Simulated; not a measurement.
**Ti3SnO8: the cell at several levels of theory**

Cell and atoms of Ti3SnO8, rutile host are relaxed in turn with PBE, r2SCAN and PBEsol. This is a trial cell built on a prototype, not taken from a measured structure, and it needn't be the compound's ground state.

Program: an electronic-structure code. PAW datasets, plane waves, zero pressure. Simulation only: spin-unpolarised, and no claim that this is the phase found in nature.

### Step 1. Starting point

This is the cell as the run starts from it, not yet at rest; its lengths are not the crystal's.

It is orthorhombic, Cmmm (No. 65); conventional cell a = 7.028 Å, b = 7.028 Å, c = 6.691 Å, 13.77 Å³ an atom. Near Ti stand 6 O at 2.15–2.16 Å; near Sn stand 6 O at 2.15–2.16 Å; near O stand 2 Ti at 2.15–2.16 Å and 1 Sn at 2.16 Å; near O stand 1 Sn at 2.15 Å and 2 Ti at 2.16 Å.

As a file:

```cif
data_structure
_symmetry_space_group_name_H-M 'Cmmm'
_symmetry_Int_Tables_number 65
_cell_length_a 7.0279
_cell_length_b 7.0279
_cell_length_c 6.6906
_cell_angle_alpha 90.000
_cell_angle_beta 90.000
_cell_angle_gamma 90.000
_cell_volume 330.46
loop_
_atom_site_label
_atom_site_type_symbol
_atom_site_symmetry_multiplicity
_atom_site_Wyckoff_symbol
_atom_site_fract_x
_atom_site_fract_y
_atom_site_fract_z
_atom_site_occupancy
Ti1 Ti 4 l 0.00000 0.50000 0.25000 1
Sn1 Sn 2 a 0.00000 0.00000 0.00000 1
O1 O 8 n 0.00000 0.19403 0.25000 1
O2 O 4 g 0.19403 0.50000 0.00000 1
Ti2 Ti 2 d 0.00000 0.00000 0.50000 1
O3 O 4 h 0.19403 0.50000 0.50000 1
```

### Step 2. Relaxation with PBE

The input, input.yaml:

```yaml
crystal:
  lattice:
    - [3.51395912, -3.51395912, 0.0]
    - [3.51395912, 3.51395912, 0.0]
    - [0.0, 0.0, 6.69055293]
  atoms:
    - { symbol: Ti, position: [0.5, 0.5, 0.25] }
    - { symbol: Sn, position: [0.0, 0.0, 0.0] }
    - { symbol: O, position: [0.1940277, 0.1940277, 0.25] }
    - { symbol: O, position: [0.8059723, 0.8059723, 0.25] }
    - { symbol: O, position: [0.6940277, 0.3059723, 0.0] }
    - { symbol: O, position: [0.3059723, 0.6940277, 0.0] }
    - { symbol: Ti, position: [0.5, 0.5, 0.75] }
    - { symbol: Ti, position: [0.0, 0.0, 0.5] }
    - { symbol: O, position: [0.1940277, 0.1940277, 0.75] }
    - { symbol: O, position: [0.8059723, 0.8059723, 0.75] }
    - { symbol: O, position: [0.6940277, 0.3059723, 0.5] }
    - { symbol: O, position: [0.3059723, 0.6940277, 0.5] }
kpoints:
  mp_grid: { grid: [6, 6, 4] }
hamiltonian:
  xc: pbe
scf:
  occupations: { method: fermi_dirac, width: 0.02 }
relax:
  f_tol: 0.005
  cell: {}
```

After this run come: Relaxing with r2SCAN; PBEsol: cell and atoms.

Before running it: what results should come out? Wanted: for each run, a; b; c; volume; space group; SCF geometries.

As calculated:

| level | a (Å) | b (Å) | c (Å) | volume (Å³/atom) | space group | SCF geometries |
| --- | --- | --- | --- | --- | --- | --- |
| PBE | 6.634 | 6.634 | 6.074 | 11.137 | Cmmm | 12 |
| r2SCAN | 6.559 | 6.560 | 6.039 | 10.828 | Cmmm | 6 |
| PBEsol | 6.556 | 6.562 | 6.022 | 10.794 | Cmmm | 8 |

What this shows: The first relaxation changed the volume by -19.1 % from the start. PBEsol gives the smallest cell and PBE the largest; they differ by 3.2 % in volume, a mean of 1.0 % in length.

Wall times with 12 atoms in the input: r2SCAN relaxation, 19 s; PBEsol relaxation, 25 s; PBE relaxation, 36 s. They ran on one NVIDIA H100 GPU, with 2 threads of AMD EPYC 7R13 (Zen 3). The times give a sense of scale, and aren't a controlled comparison. The machines were shared, and the program was a development build.
